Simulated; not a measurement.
# Ho2PbC: a trial structure relaxed, part 2 of 3

Aim: relax a trial structure of Ho2PbC and see where it ends.

DFT PBE, scalar-relativistic, plane waves, PAW; 4f electrons in the core of a trivalent norm-conserving potential. The steps go on from the part before.

## 3. Rough relaxation on the coarse mesh

Input file input.yaml:

```yaml
crystal:
  lattice:
    - [5.06362501, 0.0, 0.0]
    - [-2.53181251, 4.3852279, 0.0]
    - [0.0, 0.0, 4.84977868]
  atoms:
    - { symbol: Ho, position: [0.33333333, 0.66666667, 0.0] }
    - { symbol: Ho, position: [0.66666667, 0.33333333, 0.0] }
    - { symbol: Pb, position: [0.0, 0.0, 0.0] }
    - { symbol: C, position: [0.0, 0.0, 0.5] }
basis:
  ecutwfc: 690
kpoints:
  mp_grid: { grid: [6, 6, 4] }
hamiltonian:
  xc: pbe
  pseudopotentials:
    kind: paw
    paw: { Ho: "pseudopotentials/pbe/nc/lanthanide_3plus/Ho.nc.paw" }
scf:
  occupations: { method: gaussian, width: 0.1 }
  lower_state_search: "off"
output:
  forces: true
  stress: true
  eigenvalues: true
relax:
  adjacent_minimum: "off"
  f_tol: 0.04
  max_steps: 70
  cell: { stress_tol: 0.4 }
```

Launch:

```console
$ dft run input.yaml --threads 1 --pin off --max-ram 2560MiB --backend cpu --events-out ev --progress --plain --runs-dir out
```

The log of the run:

```text
Warning: RAYON_NUM_THREADS=1 ignored (pool sized by the plan → 1); use --threads N
Ho: read from a norm-conserving record beside PAW files; such a site has no one-centre terms, and under a hybrid no exact exchange with its core (scaled_semilocal), whatever hamiltonian.pseudopotentials.frozen_core_exchange says
Engine: dft, x86_64-unknown-linux-gnu
Pseudopotentials: kind: paw
Pseudopotential: Ho, nc, valence charge 11, recommended cutoff 680.284656 eV (normal), <dir>
Pseudopotential: Pb, paw, valence charge 14, recommended cutoff 420 eV (normal), Pb.paw
Pseudopotential: C, paw, valence charge 4, recommended cutoff 420 eV (normal), C.paw
Functional definition: PBE
  parameter kappa = 0.804
  parameter beta = 0.06672455060314922
  exchange = pbe_x(kappa = kappa, mu = beta*pi^2/3)
  correlation = pbe_c(beta = beta)
Crystal: 4 atoms, lattice volume = 107.690 Å³
Basis set: ecut = 690 eV, 4413 PW (Γ), exchange–correlation on 90×90×90 points (8 copies of the dense FFT grid, shifted against one another)
Bands: 24, of which v1, the nominal top of the filled ones, is band 20 counted from 1 (19 counted from 0)
Symmetry: 24 space group operations
Space group: P6/mmm (ITA 191), of the structure as read, at distance tolerance 4.8e-5 Å
k-points: 21 of 144
Non-local potential: Ho, projectors of the file, l = 0: 2, l = 1: 2, l = 2: 2, l = 3: 1
Non-local potential: Pb, projectors of the file, l = 0: 2, l = 1: 2, l = 2: 2, l = 3: 2
Non-local potential: C, projectors of the file, l = 0: 2, l = 1: 2, l = 2: 1
PAW form: soft (Blöchl's): semilocal exchange-correlation on the pseudo side does not see the compensation charge
PAW one-centre angular grid: Pb, 590 points (default); XC on 64 Gauss nodes
PAW one-centre angular grid: C, 110 points (default); XC on 64 Gauss nodes
Initial density: superposition of atomic densities (chi_scale 0.1, normalization cell, long waves kept (reshape's long-wave potential 0.00 eV rms))
Initial wavefunctions: pseudopotential atomic-orbital guess
Functional: x = pbe(κ = 0.804, μ = 0.2195149727645171), c = pbe(β = 0.06672455060314922)
SCF iter   1: F=—  HF=-14555.929911 eV  |F-HF|=—  |Δ(HF+E_count)|=         —  Δρ=8.02e-2  dr2=2.13e1  ethr=3.10e-3  ⟨swp⟩=5.5  Hψ=2396  notcnv=0
preconditioner: auto → Kerker (q_TF=auto, 2.313 Å⁻¹)  [metal: Δε(μ)=0.052 eV  Ē_g=8.603 eV  σ=0.100 eV  W_gap=0.29  n_scr=20 (ndim 8)  ℏωp=17.5 eV  f_vac=0.000  D(μ)=4.57/eV (n_scr^D=28)]
SCF iter   2: F=—  HF=-14553.133630 eV  |F-HF|=—  |Δ(HF+E_count)|=    2.80e0  Δρ=4.35e-2  dr2=3.32e0  ethr=3.10e-3  ⟨swp⟩=4.3  Hψ=1248  notcnv=0  defer=2
SCF iter   3: F=—  HF=-14552.700826 eV  |F-HF|=—  |Δ(HF+E_count)|=   4.33e-1  Δρ=2.15e-2  dr2=8.53e-1  ethr=3.10e-3  ⟨swp⟩=2.6  Hψ=873  notcnv=0  defer=1
SCF iter   4: F=—  HF=-14552.511387 eV  |F-HF|=—  |Δ(HF+E_count)|=   1.89e-1  Δρ=4.89e-3  dr2=6.14e-2  ethr=2.13e-3  ⟨swp⟩=2.9  Hψ=888  notcnv=0  defer=1
SCF iter   5: F=—  HF=-14552.497785 eV  |F-HF|=—  |Δ(HF+E_count)|=   1.36e-2  Δρ=1.67e-3  dr2=7.82e-3  ethr=1.54e-4  ⟨swp⟩=2.0  Hψ=890  notcnv=0  defer=2
SCF iter   6: F=—  HF=-14552.496732 eV  |F-HF|=—  |Δ(HF+E_count)|=   1.05e-3  Δρ=6.39e-4  dr2=1.14e-3  ethr=1.96e-5  ⟨swp⟩=2.3  Hψ=813  notcnv=0  defer=2
SCF iter   7: F=—  HF=-14552.496612 eV  |F-HF|=—  |Δ(HF+E_count)|=   1.20e-4  Δρ=2.15e-4  dr2=6.57e-5  ethr=2.86e-6  ⟨swp⟩=2.0  Hψ=771  notcnv=0  defer=2
SCF iter   8: F=—  HF=-14552.496566 eV  |F-HF|=—  |Δ(HF+E_count)|=   4.65e-5  Δρ=4.25e-5  dr2=2.97e-6  ethr=1.64e-7  ⟨swp⟩=2.0  Hψ=869  notcnv=0  defer=2
SCF iter   9: F=—  HF=-14552.496568 eV  |F-HF|=—  |Δ(HF+E_count)|=   2.52e-6  Δρ=1.37e-5  dr2=2.56e-7  ethr=7.42e-9  ⟨swp⟩=2.1  Hψ=855  notcnv=0  defer=2
SCF iter  10: F=-14552.496568 eV  HF=-14552.496568 eV  |F-HF|=6.10e-9  |Δ(HF+E_count)|=   3.50e-8  Δρ=3.58e-6  dr2=1.12e-8  ethr=2.50e-10  ⟨swp⟩=10.9  Hψ=3241  notcnv=0
SCF 1 converged in 10 iterations: F = -14552.496568 eV  dr2 = 1.12e-8
relax step   1: F+E_penalty+E_count = -14552.49656837 eV  Δ(F+E_penalty+E_count) = +0.000e0 eV  max|allowed force component| = 1.665e-16 eV/Å  Δτ_max = 0.0000 Å  P = +8.994 GPa  Ω = 107.690 Å³  (10 SCF iters, dr2 threshold 1.00e-7 eV, accepted)
Crystal: 4 atoms, lattice volume = 116.572 Å³
Basis set: ecut = 690 eV, 4845 PW (Γ), exchange–correlation on 90×90×90 points (8 copies of the dense FFT grid, shifted against one another)
Initial density: handed on by an earlier stage of this run
Initial wavefunctions: those handed on with the density
iter 1 solved again at ethr=1.41e-3 eV; its pass at ethr=3.10e-3 eV (dr2=5.65e-1 eV) is discarded
SCF iter   1: F=—  HF=-14553.303918 eV  |F-HF|=—  |Δ(HF+E_count)|=         —  Δρ=1.27e-2  dr2=5.74e-1  ethr=1.41e-3  ⟨swp⟩=1.0  Hψ=3511  notcnv=0
preconditioner: auto → Kerker (q_TF=auto, 2.283 Å⁻¹)  [metal: Δε(μ)=0.057 eV  Ē_g=4.676 eV  σ=0.100 eV  W_gap=0.30  n_scr=20 (ndim 8)  ℏωp=12.9 eV  f_vac=0.000  D(μ)=3.69/eV (n_scr^D=26)]
SCF iter   2: F=—  HF=-14553.240909 eV  |F-HF|=—  |Δ(HF+E_count)|=   6.30e-2  Δρ=4.98e-3  dr2=7.90e-2  ethr=1.41e-3  ⟨swp⟩=2.0  Hψ=555  notcnv=0
preconditioner: auto → Resta (q_TF=auto, 2.283 Å⁻¹)  ε∞=3.9  [insulator: Δε(μ)=0.130 eV  Ē_g=9.980 eV  σ=0.100 eV  W_gap=0.56  n_scr=20 (ndim 8)  ℏωp=16.8 eV  f_vac=0.000  D(μ)=3.20/eV (n_scr^D=20)  ε∞_Penn≈3.9]
SCF iter   3: F=—  HF=-14553.226264 eV  |F-HF|=—  |Δ(HF+E_count)|=   1.46e-2  Δρ=1.24e-3  dr2=3.05e-3  ethr=1.98e-4  ⟨swp⟩=2.1  Hψ=862  notcnv=0
SCF iter   4: F=—  HF=-14553.225732 eV  |F-HF|=—  |Δ(HF+E_count)|=   5.33e-4  Δρ=2.14e-4  dr2=7.17e-5  ethr=7.61e-6  ⟨swp⟩=2.5  Hψ=958  notcnv=0
SCF iter   5: F=—  HF=-14553.225657 eV  |F-HF|=—  |Δ(HF+E_count)|=   7.48e-5  Δρ=7.47e-5  dr2=1.45e-5  ethr=1.79e-7  ⟨swp⟩=2.2  Hψ=922  notcnv=0
SCF iter   6: F=-14553.225657 eV  HF=-14553.225657 eV  |F-HF|=1.20e-7  |Δ(HF+E_count)|=   1.83e-7  Δρ=1.32e-5  dr2=2.59e-7  ethr=1.00e-9  ⟨swp⟩=9.0  Hψ=3245  notcnv=0
SCF 2 converged in 6 iterations: F = -14553.225657 eV  dr2 = 2.59e-7
relax step   2: F+E_penalty+E_count = -14553.22565671 eV  Δ(F+E_penalty+E_count) = -7.291e-1 eV  max|allowed force component| = 1.388e-16 eV/Å  Δτ_max = 0.0000 Å  P = +2.764 GPa  Ω = 116.572 Å³  energy of the carried Pulay correction = -3.099e-4 eV  (6 SCF iters, dr2 threshold 4.00e-7 eV, accepted)
Crystal: 4 atoms, lattice volume = 119.283 Å³
Basis set: ecut = 690 eV, 4909 PW (Γ), exchange–correlation on 90×90×90 points (8 copies of the dense FFT grid, shifted against one another)
iter 1 solved again at ethr=2.57e-4 eV; its pass at ethr=3.10e-3 eV (dr2=1.03e-1 eV) is discarded
SCF iter   1: F=—  HF=-14553.414551 eV  |F-HF|=—  |Δ(HF+E_count)|=         —  Δρ=6.18e-3  dr2=1.03e-1  ethr=2.57e-4  ⟨swp⟩=1.1  Hψ=3618  notcnv=0
preconditioner: auto → Kerker (q_TF=auto, 2.274 Å⁻¹)  [metal: Δε(μ)=0.042 eV  Ē_g=4.569 eV  σ=0.100 eV  W_gap=0.23  n_scr=20 (ndim 8)  ℏωp=12.7 eV  f_vac=0.000  D(μ)=4.18/eV (n_scr^D=26)]
SCF iter   2: F=—  HF=-14553.403251 eV  |F-HF|=—  |Δ(HF+E_count)|=   1.13e-2  Δρ=2.80e-3  dr2=1.74e-2  ethr=2.57e-4  ⟨swp⟩=1.8  Hψ=523  notcnv=0
SCF iter   3: F=—  HF=-14553.399996 eV  |F-HF|=—  |Δ(HF+E_count)|=   3.25e-3  Δρ=7.68e-4  dr2=1.94e-3  ethr=4.36e-5  ⟨swp⟩=2.0  Hψ=759  notcnv=0
SCF iter   4: F=—  HF=-14553.399541 eV  |F-HF|=—  |Δ(HF+E_count)|=   4.56e-4  Δρ=1.85e-4  dr2=1.07e-4  ethr=4.86e-6  ⟨swp⟩=2.2  Hψ=766  notcnv=0
SCF iter   5: F=—  HF=-14553.399474 eV  |F-HF|=—  |Δ(HF+E_count)|=   6.65e-5  Δρ=7.89e-5  dr2=1.47e-5  ethr=2.67e-7  ⟨swp⟩=2.3  Hψ=840  notcnv=0
SCF iter   6: F=—  HF=-14553.399475 eV  |F-HF|=—  |Δ(HF+E_count)|=   5.37e-7  Δρ=1.95e-5  dr2=9.08e-7  ethr=3.67e-8  ⟨swp⟩=2.0  Hψ=699  notcnv=0
SCF iter   7: F=-14553.399475 eV  HF=-14553.399475 eV  |F-HF|=6.15e-8  |Δ(HF+E_count)|=   1.70e-7  Δρ=7.11e-6  dr2=1.24e-7  ethr=1.00e-9  ⟨swp⟩=9.1  Hψ=2940  notcnv=0
SCF 3 converged in 7 iterations: F = -14553.399475 eV  dr2 = 1.24e-7
relax step   3: F+E_penalty+E_count = -14553.39947462 eV  Δ(F+E_penalty+E_count) = -1.738e-1 eV  max|allowed force component| = 7.401e-17 eV/Å  Δτ_max = 0.0000 Å  P = +1.265 GPa  Ω = 119.283 Å³  energy of the carried Pulay correction = -4.152e-4 eV  (7 SCF iters, dr2 threshold 4.00e-7 eV, accepted)
Crystal: 4 atoms, lattice volume = 123.712 Å³
Basis set: ecut = 690 eV, 5113 PW (Γ), exchange–correlation on 90×90×90 points (8 copies of the dense FFT grid, shifted against one another)
iter 1 solved again at ethr=1.14e-4 eV; its pass at ethr=3.10e-3 eV (dr2=4.55e-2 eV) is discarded
SCF iter   1: F=—  HF=-14553.426654 eV  |F-HF|=—  |Δ(HF+E_count)|=         —  Δρ=3.34e-3  dr2=4.59e-2  ethr=1.14e-4  ⟨swp⟩=2.0  Hψ=3432  notcnv=0
preconditioner: auto → Kerker (q_TF=auto, 2.260 Å⁻¹)  [metal: Δε(μ)=0.078 eV  Ē_g=4.479 eV  σ=0.100 eV  W_gap=0.39  n_scr=20 (ndim 8)  ℏωp=12.5 eV  f_vac=0.000  D(μ)=4.38/eV (n_scr^D=26)]
SCF iter   2: F=—  HF=-14553.421161 eV  |F-HF|=—  |Δ(HF+E_count)|=   5.49e-3  Δρ=1.48e-3  dr2=7.83e-3  ethr=1.14e-4  ⟨swp⟩=1.5  Hψ=521  notcnv=0
SCF iter   3: F=—  HF=-14553.420019 eV  |F-HF|=—  |Δ(HF+E_count)|=   1.14e-3  Δρ=5.81e-4  dr2=9.88e-4  ethr=1.96e-5  ⟨swp⟩=2.0  Hψ=643  notcnv=0
SCF iter   4: F=—  HF=-14553.419920 eV  |F-HF|=—  |Δ(HF+E_count)|=   9.87e-5  Δρ=1.95e-4  dr2=1.58e-4  ethr=2.47e-6  ⟨swp⟩=2.0  Hψ=664  notcnv=0
SCF iter   5: F=—  HF=-14553.419849 eV  |F-HF|=—  |Δ(HF+E_count)|=   7.17e-5  Δρ=1.16e-4  dr2=4.70e-5  ethr=3.96e-7  ⟨swp⟩=2.1  Hψ=799  notcnv=0
SCF iter   6: F=—  HF=-14553.419845 eV  |F-HF|=—  |Δ(HF+E_count)|=   3.86e-6  Δρ=1.80e-5  dr2=8.58e-7  ethr=1.17e-7  ⟨swp⟩=1.8  Hψ=552  notcnv=0
SCF iter   7: F=-14553.419845 eV  HF=-14553.419845 eV  |F-HF|=1.16e-7  |Δ(HF+E_count)|=   7.83e-8  Δρ=7.30e-6  dr2=1.87e-7  ethr=1.00e-9  ⟨swp⟩=9.5  Hψ=2858  notcnv=0
SCF 4 converged in 7 iterations: F = -14553.419845 eV  dr2 = 1.87e-7
relax step   4: F+E_penalty+E_count = -14553.41984486 eV  Δ(F+E_penalty+E_count) = -2.037e-2 eV  max|allowed force component| = 6.476e-17 eV/Å  Δτ_max = 0.0000 Å  P = -0.334 GPa  Ω = 123.712 Å³  energy of the carried Pulay correction = -5.523e-4 eV  (7 SCF iters, dr2 threshold 4.00e-7 eV, accepted)
Crystal: 4 atoms, lattice volume = 122.709 Å³
Basis set: ecut = 690 eV, 5017 PW (Γ), exchange–correlation on 90×90×90 points (8 copies of the dense FFT grid, shifted against one another)
iter 1 solved again at ethr=3.28e-6 eV; its pass at ethr=3.10e-3 eV (dr2=1.31e-3 eV) is discarded
SCF iter   1: F=—  HF=-14553.421870 eV  |F-HF|=—  |Δ(HF+E_count)|=         —  Δρ=5.51e-4  dr2=1.33e-3  ethr=3.28e-6  ⟨swp⟩=3.0  Hψ=3479  notcnv=0
preconditioner: auto → Kerker (q_TF=auto, 2.263 Å⁻¹)  [metal: Δε(μ)=0.056 eV  Ē_g=4.485 eV  σ=0.100 eV  W_gap=0.29  n_scr=20 (ndim 8)  ℏωp=12.5 eV  f_vac=0.000  D(μ)=4.22/eV (n_scr^D=26)]
SCF iter   2: F=—  HF=-14553.421640 eV  |F-HF|=—  |Δ(HF+E_count)|=   2.30e-4  Δρ=3.36e-4  dr2=3.39e-4  ethr=3.28e-6  ⟨swp⟩=1.4  Hψ=513  notcnv=0
SCF iter   3: F=—  HF=-14553.421494 eV  |F-HF|=—  |Δ(HF+E_count)|=   1.46e-4  Δρ=7.08e-5  dr2=8.11e-6  ethr=8.48e-7  ⟨swp⟩=2.0  Hψ=651  notcnv=0
SCF iter   4: F=—  HF=-14553.421494 eV  |F-HF|=—  |Δ(HF+E_count)|=   3.16e-7  Δρ=2.37e-5  dr2=8.63e-7  ethr=2.03e-8  ⟨swp⟩=2.5  Hψ=881  notcnv=0
iter 5 did not close the SCF: its close was put off for the readings that it lacked (scf_convergence_deferred on its scf_iter line)
SCF iter   5: F=-14553.421495 eV  HF=-14553.421495 eV  |F-HF|=4.18e-10  |Δ(HF+E_count)|=   1.36e-7  Δρ=5.72e-6  dr2=7.68e-8  ethr=2.16e-9  ⟨swp⟩=2.6  Hψ=873  notcnv=0
SCF iter   6: F=-14553.421495 eV  HF=-14553.421495 eV  |F-HF|=1.00e-9  |Δ(HF+E_count)|=   2.02e-8  Δρ=1.84e-6  dr2=5.17e-9  ethr=1.92e-10  ⟨swp⟩=4.6  Hψ=2455  notcnv=0
SCF 5 converged in 6 iterations: F = -14553.421495 eV  dr2 = 5.17e-9
relax step   5: F+E_penalty+E_count = -14553.42149455 eV  Δ(F+E_penalty+E_count) = -1.650e-3 eV  max|allowed force component| = 8.558e-17 eV/Å  Δτ_max = 0.0000 Å  P = -0.013 GPa  Ω = 122.709 Å³  energy of the carried Pulay correction = -5.248e-4 eV  (6 SCF iters, dr2 threshold 4.00e-7 eV, accepted)
Basis set: ecut = 690 eV, 5017 PW (Γ), exchange–correlation on 96×96×80 points (8 copies of the dense FFT grid, shifted against one another)
Initial wavefunctions: pseudopotential atomic-orbital guess (no wavefunctions were taken with the density)
iter 1 solved again at ethr=8.82e-7 eV; its pass at ethr=3.10e-3 eV (dr2=3.53e-4 eV) is discarded
SCF iter   1: F=—  HF=-14553.427610 eV  |F-HF|=—  |Δ(HF+E_count)|=         —  Δρ=3.26e-4  dr2=1.01e-5  ethr=8.82e-7  ⟨swp⟩=4.0  Hψ=4167  notcnv=0
preconditioner: auto → Kerker (q_TF=auto, 2.263 Å⁻¹)  [metal: Δε(μ)=0.052 eV  Ē_g=4.494 eV  σ=0.100 eV  W_gap=0.27  n_scr=20 (ndim 8)  ℏωp=12.5 eV  f_vac=0.000  D(μ)=4.21/eV (n_scr^D=26)]
SCF iter   2: F=—  HF=-14553.427625 eV  |F-HF|=—  |Δ(HF+E_count)|=   1.44e-5  Δρ=1.69e-4  dr2=2.67e-6  ethr=2.52e-8  ⟨swp⟩=2.3  Hψ=864  notcnv=0
SCF iter   3: F=—  HF=-14553.427698 eV  |F-HF|=—  |Δ(HF+E_count)|=   7.33e-5  Δρ=5.65e-6  dr2=3.53e-8  ethr=6.67e-9  ⟨swp⟩=2.0  Hψ=909  notcnv=0
iter 4 did not close the SCF: its close was put off for the readings that it lacked (scf_convergence_deferred on its scf_iter line)
SCF iter   4: F=-14553.427698 eV  HF=-14553.427698 eV  |F-HF|=1.56e-10  |Δ(HF+E_count)|=   4.28e-9  Δρ=1.58e-6  dr2=2.18e-9  ethr=8.83e-11  ⟨swp⟩=2.0  Hψ=869  notcnv=0
iter 5 did not close the SCF: its close was put off for the readings that it lacked (scf_convergence_deferred on its scf_iter line)
SCF iter   5: F=-14553.427698 eV  HF=-14553.427698 eV  |F-HF|=7.28e-11  |Δ(HF+E_count)|=  7.02e-10  Δρ=2.53e-7  dr2=2.04e-10  ethr=5.45e-12  ⟨swp⟩=2.3  Hψ=926  notcnv=0
SCF iter   6: F=-14553.427698 eV  HF=-14553.427698 eV  |F-HF|=7.28e-12  |Δ(HF+E_count)|=  3.64e-12  Δρ=1.05e-7  dr2=3.64e-11  ethr=1.00e-12  ⟨swp⟩=4.4  Hψ=1884  notcnv=0
SCF 6 converged in 6 iterations: F = -14553.427698 eV  dr2 = 3.64e-11
relax step   6: F+E_penalty+E_count = -14553.42769810 eV  Δ(F+E_penalty+E_count) = -6.204e-3 eV  max|allowed force component| = 9.252e-17 eV/Å  Δτ_max = 0.0000 Å  P = +0.086 GPa  Ω = 122.709 Å³  stress off target by 1.36e-1 GPa  SCF on the basis re-selected at this cell (its energy is not comparable with the rows above)  (6 SCF iters)
basis re-selected at this cell: Δ(F+E_penalty+E_count) = -6.204e-3 eV, ΔP = +0.099 GPa vs the last step (what re-selecting the basis moved, of the pressure what is left beyond the Pulay correction that the steps carried, after the strain that the cell walked since its last selection, with what the two solves' SCF thresholds leave and, on support functions, any second-order correction that the steps lacked; it is no measure of the basis error at this ecutwfc). The dense FFT grid was sized anew with the basis: this SCF ran on 48×48×40 points, the steps before it on 45×45×45, so part of this shift can come from that change (see relax.cell in the input reference). This SCF's stress stands 1.36e-1 GPa from its target on what of the cell is left free (relax.cell.stress_tol is 4.00e-1 GPa) and its largest allowed force component is 9.25e-17 eV/Å (relax.f_tol is 4.00e-2 eV/Å): within both
SCF converged after 6 iterations
Free energy (F): -14553.427698 eV
Harris-Foulkes:  -14553.427698 eV  (|F-HF|=7.28e-12)
Internal energy: -14553.406669 eV  (E = F + TS)
E sigma→0 (E₀):  -14553.417184 eV
Entropy (-TS):   -0.021029 eV (-5.257 meV/atom)
Fermi energy:    7.778122 eV
--- Per-component energies (eV) ---
  E_band       = -399.468664
  E_kinetic    = 959.312879
  E_local      = -2982.683469  (includes V_loc(G=0)·N_el)
  E_nonlocal   = 407.969195
  E_hartree    = 1078.626152
  E_xc         = -865.853865
  E_vxc        = -592.169311  (∫ρ·V_xc dr)
  E_paw        = -10509.194979  (= ΣΔE_a)
  E_vpaw       = -349.150039  (= ΣTr[D̂ρ^β])
  E_aug_tail   = -0.000001  (compensation charges beyond the density's cutoff)
  E_ewald      = -2641.582582
  E_smearing   = -0.021029  (= −TS)
  E_closure    = 0.000000  (closes the sum)
  Σ components = -14553.427698   (vs F -14553.427698, Δ=0.00e0)
--- Forces (eV/Å), atoms counted from 1 ---
  atom   1  Ho     0.00000000     0.00000000    -0.00000000
  atom   2  Ho    -0.00000000    -0.00000000     0.00000000
  atom   3  Pb     0.00000000    -0.00000000     0.00000000
  atom   4  C     -0.00000000    -0.00000000     0.00000000
  max |Σ_I F_I| component: 1.31e-30 eV/Å
--- Stress (GPa, compression-positive) ---
        0.136131      -0.000000      -0.000000
       -0.000000       0.136131      -0.000000
       -0.000000      -0.000000      -0.013218
  P = ⅓ Tr σ = 0.0863 GPa (0.863 kbar)
--- Band table (eV; the first three rows and the last of 21) ---
  k-point 0: bands = ["-42.1386", "-42.0566", "-17.1479", "-17.1479", "-17.0506", "-16.9209", "-16.6195", "-16.6195", "-8.9073", "-8.6541", "-8.6541", "-8.5824", "-8.5824", "-3.1368", "2.6838", "4.4186", "5.1001", "5.1001", "6.4022", "8.8205", "8.8205", "8.8864", "8.8864", "9.0290"]
  k-point 1: bands = ["-42.1385", "-42.0565", "-17.1471", "-17.1471", "-17.0592", "-16.9275", "-16.6190", "-16.6190", "-8.8548", "-8.6539", "-8.6539", "-8.5903", "-8.5903", "-2.7821", "0.4529", "5.4506", "5.4506", "6.3610", "7.6476", "8.1010", "8.1010", "8.4373", "8.4373", "9.1381"]
  k-point 2: bands = ["-42.1383", "-42.0564", "-17.1463", "-17.1463", "-17.0678", "-16.9340", "-16.6185", "-16.6185", "-8.8014", "-8.6536", "-8.6536", "-8.5980", "-8.5980", "-1.7144", "-1.5275", "6.0557", "6.0557", "7.2100", "7.2100", "7.5052", "8.1395", "8.1395", "8.3598", "9.1673"]
  k-point 20: bands = ["-42.0975", "-42.0975", "-17.2209", "-17.0013", "-17.0013", "-16.8849", "-16.8849", "-16.5403", "-8.7884", "-8.6835", "-8.6835", "-8.5974", "-8.5974", "-1.7005", "-1.1193", "5.7041", "5.7041", "6.4318", "6.4318", "7.7290", "7.9711", "8.5810", "8.5810", "9.9188"]
--- Relaxed structure (5 steps of the walk, 5 accepted, 1 SCFs on fresh bases) ---
  F+E_penalty+E_count = -14553.42769810 eV   max|allowed force component| = 9.252e-17 eV/Å   (the final SCF, on the basis selected at the relaxed cell)
  cell:  # Å, volume = 122.7095 Å³
    - [5.538347830259565, 3.1573887976865868e-9, -2.4705639688622347e-27]
    - [-2.769173917864162, 4.796349914420515, -3.753007398605245e-18]
    - [2.94484058464438e-33, -4.150583664372784e-18, 4.6194150982224995]
  atoms:
    - { symbol: Ho, position: [0.3333333333333333, 0.6666666666666666, 0.0] }
    - { symbol: Ho, position: [0.6666666666666665, 0.3333333333333333, -1.925929944387236e-34] }
    - { symbol: Pb, position: [-5.161156114875585e-35, 1.2825312709307964e-34, 3.309308993709989e-36] }
    - { symbol: C, position: [2.407412430484045e-35, -4.81482486096809e-35, 0.4999999999999999] }
```

Run time: 1.7 min. Hardware: 1 thread of Intel Xeon at 2.50GHz (Skylake/Cascade Lake), shared host; peak memory 0.5 GiB.

Relaxation path:

```
step  energy from step 1 (eV/cell)  largest force component (eV/Å)  pressure (GPa)  volume (Å³)
   1                        0.0000                          0.0000            8.99       107.69
   2                       -0.7291                          0.0000            2.76       116.57
   3                       -0.9029                          0.0000            1.26       119.28
   4                       -0.9233                          0.0000           -0.33       123.71
   5                       -0.9249                          0.0000           -0.01       122.71
   6                       -0.9311                          0.0000            0.09       122.71
```

Step 1 is the start. Step 6 repeats the geometry before it on a plane-wave basis chosen anew for that cell, so its energy need not be comparable with the rows above.

|  | before | after | change |
| --- | --- | --- | --- |
| a (Å) | 5.064 | 5.538 | +9.4 % |
| b (Å) | 5.064 | 5.538 | +9.4 % |
| c (Å) | 4.850 | 4.619 | -4.7 % |
| volume (Å³/atom) | 26.92 | 30.68 | +13.9 % |
| shortest distance (Å) | 2.425 | 2.310 | -4.7 % |
| space group (0.01 Å) | P6/mmm | P6/mmm | same |

The run keeps the 24 symmetry operations of the start, so it could not have lowered the symmetry.

(Part 2 of 3 ends here.)
